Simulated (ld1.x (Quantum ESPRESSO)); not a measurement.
# Tungsten: generating and testing a TM potential

Do these settings give a usable potential? It is generated, then checked for transferability, scattering, ghosts and hardness.

Program: ld1.x (Quantum ESPRESSO) 7.5. Reference atom: PBE, scalar-relativistic, spherical and spin-unpolarised. All values are calculated.

## (1) The atom and the settings

The settings as typed:

- element: tungsten (W, Z = 74)
- type: norm-conserving Troullier–Martins (Kleinman–Bylander form)
- frozen core: [Xe] 4f14
- valence charge: 6
- reference configuration: 5d4.5 6s1.5 6p0
- partial waves: 6s (bound): rc 2.75 bohr; 6p (bound, empty): rc 2.70 bohr; 5d (bound): rc 2.30 bohr
- local potential: the d channel
- core correction: Bessel-smoothed model core inside 1.10 bohr

The nodes and maxima of the atom's own shells, from an earlier all-electron run, set the scale for the radii.

All-electron outer shells of the reference configuration (PBE, scalar-relativistic, ld1.x):

| shell | level (eV) | outermost node (bohr) | outermost maximum (bohr) |
| --- | --- | --- | --- |
| 5p | -42.26 | 0.57 | 1.09 |
| 4f | -32.17 | – | 0.43 |
| 6s | -5.41 | 1.28 | 2.67 |
| 5d | -3.86 | 0.63 | 1.50 |
| 6p | -1.24 | 1.54 | 3.84 |

## (2) The generation run

Contents of W.in:

```
 &input
   title='W', zed=74., rel=1, dft='PBE', iswitch=3,
   config='[Xe] 4f14 5d4.5 6s1.5 6p0',
   nld=3, rlderiv=3.00, eminld=-2.0, emaxld=5.0, deld=0.02
 /
 &inputp
   pseudotype=2, tm=.true., lloc=2,
   nlcc=.true., new_core_ps=.true., rcore=1.10,
   file_pseudopw='W.UPF', file_wfcaegen='ae.wfc', file_wfcncgen='nc.wfc', file_beta='beta', file_chi='chi'
 /
3
6S  1  0   1.50   0.00  2.75  2.75  0.0
6P  2  1   0.00   0.00  2.70  2.70  0.0
5D  3  2   4.50   0.00  2.30  2.30  0.0
 &test
   configts(1)='5d4.5 6s1.5 6p0'
 /
```

Run with:

```console
ld1.x < W.in > W.out
```

What the program wrote to W.out (without the banner and most projector matrices):

```text
     Program LD1 v.7.5
     --------------------------- All-electron run ----------------------------

     W
     scalar relativistic calculation

     atomic number is 74.00
     dft =PBE   lsd =0 sic =0 latt =0  beta=0.20 tr2=1.0E-14
     Exchange-correlation= PBE
                           (   1   4   3   4   0   0   0)
     mesh =1273 r(mesh) =  99.08072 a.u. xmin = -7.00 dx = 0.01250
     1 Ry =  13.60569312 eV, c = 137.03599908

     n l     nl                  e(Ry)          e(Ha)          e(eV)
     1 0     1S 1( 2.00)     -5107.9592     -2553.9796    -69497.3257
     2 0     2S 1( 2.00)      -881.5481      -440.7741    -11994.0734
     2 1     2P 1( 6.00)      -770.8607      -385.4303    -10488.0940
     3 0     3S 1( 2.00)      -202.9685      -101.4843     -2761.5273
     3 1     3P 1( 6.00)      -170.1956       -85.0978     -2315.6293
     4 0     4S 1( 2.00)       -41.8122       -20.9061      -568.8833
     4 1     4P 1( 6.00)       -31.0642       -15.5321      -422.6496
     3 2     3D 1(10.00)      -132.5285       -66.2643     -1803.1426
     5 0     5S 1( 2.00)        -5.7370        -2.8685       -78.0558
     5 1     5P 1( 6.00)        -3.1059        -1.5530       -42.2584
     4 2     4D 1(10.00)       -17.4480        -8.7240      -237.3920
     4 3     4F 1(14.00)        -2.3645        -1.1822       -32.1700
     5 2     5D 1( 4.50)        -0.2840        -0.1420        -3.8640
     6 0     6S 1( 1.50)        -0.3979        -0.1989        -5.4132
     6 1     6P 1( 0.00)        -0.0913        -0.0456        -1.2421

     final scf error:  5.2E-15 reached in  28 iterations

     Etot =  -32284.985079 Ry,  -16142.492540 Ha, -439259.599471 eV

     Ekin =   35580.447107 Ry,   17790.223554 Ha,  484096.644517 eV
     Encl =  -79837.835687 Ry,  -39918.917843 Ha,-1086249.091956 eV
     Eh   =   12617.875999 Ry,    6308.937999 Ha,  171674.948703 eV
     Exc  =    -645.472499 Ry,    -322.736249 Ha,   -8782.100735 eV

     normalization and overlap integrals

     s(1S/1S) =  1.000000  <r> =   0.0183  <r2> =    0.0005  r(max) =   0.0115
     s(2S/2S) =  1.000000  <r> =   0.0776  <r2> =    0.0071  r(max) =   0.0653
     s(2P/2P) =  1.000000  <r> =   0.0694  <r2> =    0.0059  r(max) =   0.0541
     s(3S/3S) =  1.000000  <r> =   0.2010  <r2> =    0.0462  r(max) =   0.1842
     s(3P/3P) =  1.000000  <r> =   0.2013  <r2> =    0.0470  r(max) =   0.1842
     s(4S/4S) =  1.000000  <r> =   0.4495  <r2> =    0.2281  r(max) =   0.4204
     s(4P/4P) =  1.000000  <r> =   0.4780  <r2> =    0.2599  r(max) =   0.4419
     s(3D/3D) =  1.000000  <r> =   0.1824  <r2> =    0.0390  r(max) =   0.1490
     s(5S/5S) =  1.000000  <r> =   1.0679  <r2> =    1.2821  r(max) =   0.9593
     s(5P/5P) =  1.000000  <r> =   1.2522  <r2> =    1.7806  r(max) =   1.0870
     s(4D/4D) =  1.000000  <r> =   0.5113  <r2> =    0.3030  r(max) =   0.4531
     s(4F/4F) =  1.000000  <r> =   0.6080  <r2> =    0.4651  r(max) =   0.4310
     s(5D/5D) =  1.000000  <r> =   2.1302  <r2> =    5.6216  r(max) =   1.5045
     s(6S/6S) =  1.000000  <r> =   3.2270  <r2> =   11.9308  r(max) =   2.6736
     s(6P/6P) =  1.000000  <r> =   5.0030  <r2> =   29.5513  r(max) =   3.8418

     ------------------------ End of All-electron run ------------------------

     --------------------- Generating NC pseudopotential ---------------------

      Generating local pot.: lloc=2, matching radius rcloc =   2.3000

      Computing core charge for nlcc:

       r > 1.10 : true rho core
      Core charge pseudized with two Bessel functions
      Integrated core pseudo-charge :  20.96

      Wfc   6S  rcut= 2.776  Using Troullier-Martins method

      Wfc   6P  rcut= 2.707  Using Troullier-Martins method

     ------------------- End of pseudopotential generation -------------------

     [... the all-electron block is printed once more ...]


     Computing logarithmic derivative in   3.01080
     Computing logarithmic derivative in   3.01080
     Computing the partial wave expansion
     R is outside the sphere for l=    0 j= 0.00
     R is outside the sphere for l=    1 j= 0.00
       no projector for channel:   2

     ---------------------- Testing the pseudopotential ----------------------

     W
     scalar relativistic calculation

     atomic number is 74.00   valence charge is  6.00
     dft =PBE   lsd =0 sic =0 latt =0  beta=0.20 tr2=1.0E-14
     mesh =1273 r(mesh) =  99.08072 xmin = -7.00 dx = 0.01250

     n l     nl             e AE (Ry)        e PS (Ry)    De AE-PS (Ry)
     3 2     5D   1( 4.50)       -0.28400       -0.28400        0.00000
     1 0     6S   1( 1.50)       -0.39787       -0.39787        0.00000
     2 1     6P   1( 0.00)       -0.09129       -0.09129       -0.00000

     eps = 2.7E-15  iter = 16

     Etot =  -32284.985079 Ry,  -16142.492540 Ha, -439259.599471 eV
     Etotps =   -59.202184 Ry,     -29.601092 Ha,    -805.486754 eV

     Ekin =      13.900743 Ry,       6.950371 Ha,     189.129243 eV
     Encl =     -37.752176 Ry,     -18.876088 Ha,    -513.644520 eV
     Ehrt =      13.693343 Ry,       6.846671 Ha,     186.307419 eV
     Ecxc =     -49.679668 Ry,     -24.839834 Ha,    -675.926318 eV
     (Ecc =     -44.183132 Ry,     -22.091566 Ha,    -601.142129 eV)
     Epseu=       0.635574 Ry,       0.317787 Ha,       8.647422 eV

     ---------------------- End of pseudopotential test ----------------------
```

It took 3.4 s on 1 thread of Neoverse-V1, shared host. This counts the later configuration tests of the new file too.

All-electron and pseudo partial waves u(r) = r·R(r), from the program's wave files:

| r (bohr) | 6s AE | 6s PS |
| --- | --- | --- |
| 0.138 | -0.1225 | 0.0120 |
| 0.275 | 0.1107 | 0.0245 |
| 0.413 | 0.1498 | 0.0387 |
| 0.550 | -0.0524 | 0.0551 |
| 0.688 | -0.2289 | 0.0750 |
| 0.825 | -0.2931 | 0.0989 |
| 0.963 | -0.2596 | 0.1285 |
| 1.100 | -0.1656 | 0.1640 |
| 1.238 | -0.0422 | 0.2067 |
| 1.375 | 0.0863 | 0.2558 |
| 1.513 | 0.2082 | 0.3112 |
| 1.650 | 0.3148 | 0.3698 |
| 1.788 | 0.4050 | 0.4293 |
| 1.925 | 0.4770 | 0.4852 |
| 2.062 | 0.5328 | 0.5341 |
| 2.200 | 0.5741 | 0.5736 |
| 2.338 | 0.6025 | 0.6021 |
| 2.475 | 0.6197 | 0.6196 |
| 2.613 | 0.6277 | 0.6277 |
| 2.750 | 0.6279 | 0.6279 |
| 2.888 | 0.6218 | 0.6218 |
| 3.025 | 0.6106 | 0.6106 |
| 3.162 | 0.5953 | 0.5953 |
| 3.300 | 0.5768 | 0.5768 |
| 3.438 | 0.5559 | 0.5559 |
| 3.575 | 0.5335 | 0.5335 |

(Part 1 of 2 ends here.)
